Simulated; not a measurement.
# InCuO: what a guessed cell relaxes into, part 3 of 3

The task: take a trial cell of InCuO to zero force and stress.

DFT PBE, scalar-relativistic, plane waves, PAW. The steps go on from the part before.

## (4) Another rough relaxation

The end of the coarse run is made exact in the group found at a tolerance of 0.06 Å and reduced to its primitive cell. The moments had died out, so spin is switched off.

File input.yaml:

```yaml
crystal:
  lattice:
    - [4.2477447794, 0.0, 0.0]
    - [-2.1238723897, 3.6786548877, 0.0]
    - [0.0, 0.0, 3.0880570933]
  atoms:
    - { symbol: In, position: [0.6666666667, 0.3333333333, 0.5] }
    - { symbol: Cu, position: [0.3333333333, 0.6666666667, 0.5] }
    - { symbol: O, position: [0.0, 0.0, 0.0] }
basis:
  ecutwfc: 420
kpoints:
  mp_grid: { grid: [6, 6, 6] }
hamiltonian:
  xc: pbe
scf:
  occupations: { method: gaussian, width: 0.1 }
  lower_state_search: "off"
output:
  forces: true
  stress: true
  eigenvalues: true
relax:
  adjacent_minimum: "off"
  f_tol: 0.04
  max_steps: 70
  cell: { stress_tol: 0.4 }
```

Started as:

```console
$ dft run input.yaml --threads 1 --pin off --max-ram 2560MiB --backend cpu --events-out ev --progress --plain --runs-dir out
```

The program printed (excerpt; [...] marks lines left out):

```text
[...]
relax step   2: F+E_penalty+E_count = -12786.59336147 eV  Δ(F+E_penalty+E_count) = -1.352e-8 eV  max|allowed force component| = 2.066e-16 eV/Å  Δτ_max = 0.0000 Å  P = +0.058 GPa  Ω = 48.254 Å³  stress off target by 2.37e-1 GPa  SCF on the basis re-selected at this cell (its energy is not [...]
SCF converged after 6 iterations
Free energy (F): -12786.593361 eV
[...]
E sigma→0 (E₀):  -12786.591372 eV
[...]
  F+E_penalty+E_count = -12786.59336147 eV   max|allowed force component| = 2.066e-16 eV/Å   (the final SCF, on the basis selected at the relaxed cell)
  cell:  # Å, volume = 48.2539 Å³
    - [4.247744779369327, 0.0, 0.0]
    - [-2.1238723896846636, 3.678654887726563, 0.0]
    - [0.0, 0.0, 3.0880570933]
  atoms:
    - { symbol: In, position: [0.6666666666666666, 0.33333333333333326, 0.5] }
    - { symbol: Cu, position: [0.33333333333333326, 0.6666666666666665, 0.5] }
    - { symbol: O, position: [0.0, 0.0, 0.0] }
```

Wall time 3.1 s (1 thread of AMD EPYC 9R45 (Zen 5), shared host); peak memory 0.4 GiB.

## (5) Relaxation on the finer mesh

The end of the coarse run is made exact in the group found at a tolerance of 0.06 Å and reduced to its primitive cell.

Edit input.yaml of step 4 so:

```diff
@@ -12,3 +12,3 @@
 kpoints:
-  mp_grid: { grid: [6, 6, 6] }
+  mp_grid: { grid: [12, 12, 16] }
 hamiltonian:
@@ -17,3 +17,2 @@
   occupations: { method: gaussian, width: 0.1 }
-  lower_state_search: "off"
 output:
@@ -24,4 +23,4 @@
   adjacent_minimum: "off"
-  f_tol: 0.04
-  max_steps: 70
-  cell: { stress_tol: 0.4 }
+  f_tol: 0.01
+  max_steps: 80
+  cell: { stress_tol: 0.05 }
```

Started as:

```console
$ dft run input.yaml --threads 1 --pin off --max-ram 2560MiB --backend cpu --events-out ev --progress --plain --runs-dir out
```

The program printed (excerpt; [...] marks lines left out):

```text
Warning: RAYON_NUM_THREADS=1 ignored (pool sized by the plan → 1); use --threads N
[...]
[... 5 set-up lines as earlier in the session ...]
[...]
Crystal: 3 atoms, lattice volume = 48.254 Å³
[...]
  cell:  # Å, volume = 48.1607 Å³
    - [4.252477760500642, -3.295738368738142e-33, -8.988377369285842e-34]
    - [-2.126238880250321, 3.6827537696219137, -2.068356444966548e-19]
    - [-6.534437433079826e-34, -1.7362875796427543e-19, 3.0752328225584793]
  atoms:
    - { symbol: In, position: [0.6666666666666666, 0.3333333333333333, 0.49999999999999994] }
    - { symbol: Cu, position: [0.3333333333333333, 0.6666666666666666, 0.49999999999999994] }
    - { symbol: O, position: [8.385023317306816e-34, 1.8382137583823987e-33, -6.583188040206528e-34] }
```

Wall time 30 s (1 thread of AMD EPYC 9R45 (Zen 5), shared host); peak memory 0.55 GiB.

Relaxation path:

| step | E - E(step 1) (eV/cell) | largest force component (eV/Å) | pressure (GPa) | volume (Å³) |
| --- | --- | --- | --- | --- |
| 1 | 0.0000 | 0.0000 | -0.02 | 48.25 |
| 2 | -0.0007 | 0.0000 | 0.13 | 48.05 |
| 3 | -0.0005 | 0.0000 | -0.02 | 48.16 |
| 4 | -0.0003 | 0.0000 | -0.03 | 48.16 |

Step 1 is the start. Step 4 repeats the geometry before it on a plane-wave basis chosen anew for that cell, so its energy need not be comparable with the rows above.

|  | before | after | change |
| --- | --- | --- | --- |
| a (Å) | 4.248 | 4.252 | +0.1 % |
| b (Å) | 4.248 | 4.252 | +0.1 % |
| c (Å) | 3.088 | 3.075 | -0.4 % |
| volume (Å³/atom) | 16.08 | 16.05 | -0.2 % |
| shortest distance (Å) | 2.452 | 2.455 | +0.1 % |
| space group (0.01 Å) | P-6m2 | P-6m2 | same |

Forces and stress were held to the start's 12 operations: a distortion of lower symmetry was not tested.

## (6) Summary of results

This closing draws on all 3 parts. Changes of volume or cell count from the first structure of part 1.

| quantity | value |
| --- | --- |
| symmetry at the end (tolerance 0.05 Å) | space group P-6m2 (No. 187) |
| conventional cell | a = 4.252 Å, b = 4.252 Å, c = 3.075 Å, α = 90.00°, β = 90.00°, γ = 120.00° |
| volume | 16.05 Å³/atom |
| energy over the elements (uncorrected; H, N, O, F and Cl as molecules) | +0.46 eV/atom |
| gap on the mesh | none (metal) |

**Reading.** The space group P-6m2 (No. 187) is kept, and the volume per atom shrinks by 6.0 % from the first guess. With a positive formation energy it can't be a ground state. No finished test with a distortion of lower symmetry is shown, so the end may be a saddle point. A spin-polarised run here lost its starting moments, which speaks against magnetism, though one start doesn't rule it out. Other magnetic orders were not searched.
